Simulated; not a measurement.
**TiGe: response at fixed volumes**

This session takes TiGe and sets out to find the volume at zero pressure and see how it responds at chosen volumes.

Method: DFT PBEsol, scalar-relativistic, plane waves, PAW.

**1. Starting point**

The structure is cubic, space group Fm-3m (No. 225). Conventional cell: a = 5.320 Å, b = 5.320 Å, c = 5.320 Å, α = 90.00°, β = 90.00°, γ = 90.00°. Around Ti (site symmetry m-3m) lie 6 Ge at 2.66 Å. Ge (site symmetry m-3m) has 6 Ti at 2.66 Å in its first shell of neighbours.

Structure file:

```
CELL_PARAMETERS angstrom
0.00000 2.66000 2.66000
2.66000 0.00000 2.66000
2.66000 2.66000 0.00000
ATOMIC_POSITIONS crystal
Ti 0.00000 0.00000 0.00000
Ge 0.50000 0.50000 0.50000
```

This is a trial structure built by rule; it need not be a known or stable form of this composition.

The cell is the ideal cubic rocksalt prototype; whether it is the stable structure of this composition wasn't checked.

**2. Seeking zero pressure, try 1**

Input file input.yaml:

```yaml
crystal:
  lattice:
    - [0.0, 2.66, 2.66]
    - [2.66, 0.0, 2.66]
    - [2.66, 2.66, 0.0]
  atoms:
    - { symbol: Ti, position: [0.0, 0.0, 0.0] }
    - { symbol: Ge, position: [0.5, 0.5, 0.5] }
basis:
  ecutwfc: 420
kpoints:
  mp_grid: { grid: [6, 6, 6] }
hamiltonian:
  xc: pbesol
scf:
  occupations: { method: gaussian, width: 0.05 }
output:
  forces: true
  stress: true
  eigenvalues: true
```

Launch:

```
$ dft run input.yaml --threads 4 --pin off --max-ram 12288MiB --backend cpu --events-out ev --progress --plain --runs-dir out
```

Log (excerpt; [...] marks lines left out):

```text
[...]
SCF converged after 6 iterations
Free energy (F): -6728.307214 eV
[...]
E sigma→0 (E₀):  -6728.305977 eV
Entropy (-TS):   -0.002475 eV (-1.237 meV/atom)
Fermi energy:    11.099911 eV
[...]
--- Forces (eV/Å), atoms counted from 1 ---
  atom   1  Ti    -0.00000000     0.00000000    -0.00000000
  atom   2  Ge     0.00000000    -0.00000000    -0.00000000
[...]
--- Stress (GPa, compression-positive) ---
      -10.727759      -0.000000       0.000000
       -0.000000     -10.727759       0.000000
       -0.000000       0.000000     -10.727759
  P = ⅓ Tr σ = -10.7278 GPa (-107.278 kbar)
--- Band table (eV; the first three rows and the last of 16) ---
  k-point 0: bands = ["-45.8452", "-22.1815", "-22.1815", "-22.1815", "-12.6426", "-12.6426", "-12.6100", "-12.6100", "-12.6100", "0.7677", "11.2958", "11.2958", "11.2958", "11.6809", "11.6809", "14.1400", "14.1400"]
[...]
```

Wall time 0.84 s (4 threads of Arm Neoverse V2, shared host); peak memory 0.31 GiB.

**3. Seeking zero pressure, try 2**

input.yaml, as its differences from that of step 2:

```diff
@@ -2,5 +2,5 @@
   lattice:
-    - [0.0, 2.66, 2.66]
-    - [2.66, 0.0, 2.66]
-    - [2.66, 2.66, 0.0]
+    - [0.0, 2.5782469016, 2.5782469016]
+    - [2.5782469016, 0.0, 2.5782469016]
+    - [2.5782469016, 2.5782469016, 0.0]
   atoms:
```

Launch:

```
$ dft run input.yaml --threads 4 --pin off --max-ram 12288MiB --backend cpu --events-out ev --progress --plain --runs-dir out
```

Log (excerpt; [...] marks lines left out):

```text
[...]
SCF converged after 6 iterations
Free energy (F): -6728.451225 eV
[...]
E sigma→0 (E₀):  -6728.450084 eV
Entropy (-TS):   -0.002282 eV (-1.141 meV/atom)
Fermi energy:    12.494645 eV
[...]
--- Forces (eV/Å), atoms counted from 1 ---
  atom   1  Ti    -0.00000000     0.00000000     0.00000000
  atom   2  Ge     0.00000000    -0.00000000     0.00000000
[...]
--- Stress (GPa, compression-positive) ---
       -2.261976       0.000000       0.000000
        0.000000      -2.261976       0.000000
        0.000000      -0.000000      -2.261976
  P = ⅓ Tr σ = -2.2620 GPa (-22.620 kbar)
--- Band table (eV; the first three rows and the last of 16) ---
  k-point 0: bands = ["-44.2333", "-20.5849", "-20.5849", "-20.5849", "-11.2855", "-11.2855", "-11.2451", "-11.2451", "-11.2451", "1.6829", "12.6737", "12.6737", "12.6737", "13.1608", "13.1608", "15.8751", "15.8751"]
[...]
```

It took 0.35 s on 4 threads of Arm Neoverse V2, shared host; peak memory 0.3 GiB.

**4. Seeking zero pressure, try 3**

input.yaml, as its differences from that of step 3:

```diff
@@ -2,5 +2,5 @@
   lattice:
-    - [0.0, 2.5782469016, 2.5782469016]
-    - [2.5782469016, 0.0, 2.5782469016]
-    - [2.5782469016, 2.5782469016, 0.0]
+    - [0.0, 2.5615134298, 2.5615134298]
+    - [2.5615134298, 0.0, 2.5615134298]
+    - [2.5615134298, 2.5615134298, 0.0]
   atoms:
```

Launch:

```
$ dft run input.yaml --threads 4 --pin off --max-ram 12288MiB --backend cpu --events-out ev --progress --plain --runs-dir out
```

Log (excerpt; [...] marks lines left out):

```text
[...]
SCF converged after 6 iterations
Free energy (F): -6728.456026 eV
[...]
E sigma→0 (E₀):  -6728.454957 eV
Entropy (-TS):   -0.002138 eV (-1.069 meV/atom)
Fermi energy:    12.802220 eV
[...]
--- Forces (eV/Å), atoms counted from 1 ---
  atom   1  Ti    -0.00000000     0.00000000    -0.00000000
  atom   2  Ge     0.00000000    -0.00000000     0.00000000
[...]
--- Stress (GPa, compression-positive) ---
       -0.018529       0.000000       0.000000
        0.000000      -0.018529      -0.000000
       -0.000000       0.000000      -0.018529
  P = ⅓ Tr σ = -0.0185 GPa (-0.185 kbar)
--- Band table (eV; the first three rows and the last of 16) ---
  k-point 0: bands = ["-43.8807", "-20.2357", "-20.2357", "-20.2357", "-10.9916", "-10.9916", "-10.9494", "-10.9494", "-10.9494", "1.8859", "12.9743", "12.9743", "12.9743", "13.4849", "13.4849", "16.2573", "16.2573"]
[...]
```

Run time: 0.37 s. Hardware: 4 threads of Arm Neoverse V2, shared host; peak memory 0.3 GiB.

Symmetry fixes shape and atoms, so only the volume is sought, on a coarse mesh:

```tsv
try	volume (Å³/atom)	pressure (GPa)
1	18.821	-10.73
2	17.139	-2.26
3	16.807	-0.02
```

**5. Single point at 1.000 V0**

Input file input.yaml:

```yaml
crystal:
  lattice:
    - [0.0, 2.5615, 2.5615]
    - [2.5615, 0.0, 2.5615]
    - [2.5615, 2.5615, 0.0]
  atoms:
    - { symbol: Ti, position: [0.0, 0.0, 0.0] }
    - { symbol: Ge, position: [0.5, 0.5, 0.5] }
basis:
  ecutwfc: 420
kpoints:
  mp_grid: { grid: [10, 10, 10] }
hamiltonian:
  xc: pbesol
scf:
  occupations: { method: fermi_dirac, width: 0.15 }
output:
  forces: true
  stress: true
  eigenvalues: true
```

Launch:

```
$ dft run input.yaml --threads 4 --pin off --max-ram 12288MiB --backend cpu --events-out ev --progress --plain --runs-dir out
```

Log (excerpt; [...] marks lines left out):

```text
Warning: RAYON_NUM_THREADS=4 ignored (pool sized by the plan → 4); use --threads N
band count auto-derived: 18 (N_el = 26.0; filled up to band 13; 17 by the electrons, moments and atoms)
[...]
Pseudopotentials: kind: paw
Pseudopotential: Ti, paw, valence charge 12, recommended cutoff 420 eV (normal), Ti.paw
Pseudopotential: Ge, paw, valence charge 14, recommended cutoff 420 eV (normal), Ge.paw
Functional definition: PBEsol
[...]
Crystal: 2 atoms, lattice volume = 33.613 Å³
Basis set: ecut = 420 eV, 645 PW (Γ), exchange–correlation on 50×50×50 points (8 copies of the dense FFT grid, shifted against one another)
Bands: 18, of which v1, the nominal top of the filled ones, is band 13 counted from 1 (12 counted from 0)
Symmetry: 48 space group operations
Space group: Fm-3m (ITA 225), of the structure as read, at distance tolerance 3.2e-5 Å
k-points: 47 of 1000
[...]
SCF iter   7: F=-6728.489073 eV  HF=-6728.489073 eV  |F-HF|=9.00e-11  |Δ(HF+E_count)|=   2.27e-8  Δρ=2.20e-6  dr2=8.38e-10  ethr=3.85e-10  ⟨swp⟩=4.4  Hψ=2715  notcnv=0
[...]
SCF converged after 7 iterations
Free energy (F): -6728.489073 eV
[...]
E sigma→0 (E₀):  -6728.460519 eV
Entropy (-TS):   -0.057109 eV (-28.554 meV/atom)
Fermi energy:    12.853355 eV
[...]
--- Forces (eV/Å), atoms counted from 1 ---
  atom   1  Ti    -0.00000000     0.00000000    -0.00000000
  atom   2  Ge     0.00000000     0.00000000     0.00000000
[...]
--- Stress (GPa, compression-positive) ---
        0.227472       0.000000       0.000000
        0.000000       0.227472      -0.000000
       -0.000000      -0.000000       0.227472
  P = ⅓ Tr σ = 0.2275 GPa (2.275 kbar)
--- Band table (eV; the first three rows and the last of 47) ---
  k-point 0: bands = ["-43.8916", "-20.2460", "-20.2460", "-20.2460", "-10.9858", "-10.9858", "-10.9436", "-10.9436", "-10.9436", "1.8876", "12.9682", "12.9682", "12.9682", "13.4779", "13.4779", "16.2598", "16.2598", "16.2598"]
[...]
```

Run time: 0.97 s. Hardware: 4 threads of Arm Neoverse V2, shared host; peak memory 0.33 GiB.

**6. Phonons at Γ at 1.000 V0**

input.yaml, as its differences from that of step 5:

```diff
@@ -17,4 +17,5 @@
 output:
-  forces: true
-  stress: true
   eigenvalues: true
+phonons:
+  method: dfpt
+  eigenvectors: true
```

Launch:

```
$ dft run input.yaml --threads 4 --pin off --max-ram 12288MiB --backend cpu --events-out ev --progress --plain --runs-dir out
```

Log (excerpt; [...] marks lines left out):

```text
Warning: RAYON_NUM_THREADS=4 ignored (pool sized by the plan → 4); use --threads N
band count auto-derived: 18 (N_el = 26.0; filled up to band 13; 17 by the electrons, moments and atoms)
[...]
[... 4 set-up lines as earlier in the session ...]
[...]
Crystal: 2 atoms, lattice volume = 33.613 Å³
Basis set: ecut = 420 eV, 645 PW (Γ), exchange–correlation on 50×50×50 points (8 copies of the dense FFT grid, shifted against one another)
Bands: 18, of which v1, the nominal top of the filled ones, is band 13 counted from 1 (12 counted from 0)
[... 1 set-up line as earlier in the session ...]
k-points: 102 of 1000 (irreducible under 8 space group operations, time reversal used)
[...]
Free energy (F): -6728.489073 eV
[...]
E sigma→0 (E₀):  -6728.460519 eV
Entropy (-TS):   -0.057109 eV (-28.554 meV/atom)
Fermi energy:    12.853363 eV
[...]
--- Band table (eV; the first three rows and the last of 102) ---
  k-point 0: bands = ["-43.8916", "-20.2460", "-20.2460", "-20.2460", "-10.9858", "-10.9858", "-10.9436", "-10.9436", "-10.9436", "1.8876", "12.9682", "12.9682", "12.9682", "13.4779", "13.4779", "16.2598", "16.2598", "16.2598"]
[...]
--- Phonons (Γ-DFPT): 2 representative perturbations + reference, on 102 of 1000 k-points (Σ response iterations 6) ---
  k mesh reduced under 8 symmetry operations, with k and −k counted as one. Each operation leaves every solved perturbation unchanged. A smaller set is not used because it would not reduce the number of displacements times k-points to solve
  ASR residual: 1.377e-3 → 0.000e0 eV/Å²; symmetrization residual: 1.991e-6 eV/Å²
  ASR residual per site (eV/Å²): 1.38e-3 2.39e-5
  Γ frequencies (cm⁻¹): 0.00 0.00 0.00 302.07 302.07 302.07
  non-analytic LO–TO correction: not included (Born effective charges unavailable; polar crystals: no LO–TO splitting at Γ)
```

Wall time 5.2 s (4 threads of Arm Neoverse V2, shared host); peak memory 0.53 GiB.

The optical modes at Γ, the three translations left out (i: imaginary):

```tsv
cm⁻¹	meV	modes
302	37.5	3
```

Displacements in the lowest optical mode (302 cm⁻¹), eigenvector over the root of the mass, scaled so that the longest move is 1. It is one member of a degenerate level, so its direction within the level is arbitrary.

```tsv
atom	x	y	z
Ti1	0.00	-0.59	-0.81
Ge2	0.00	0.39	0.53
```

[end of part 1 of 2]
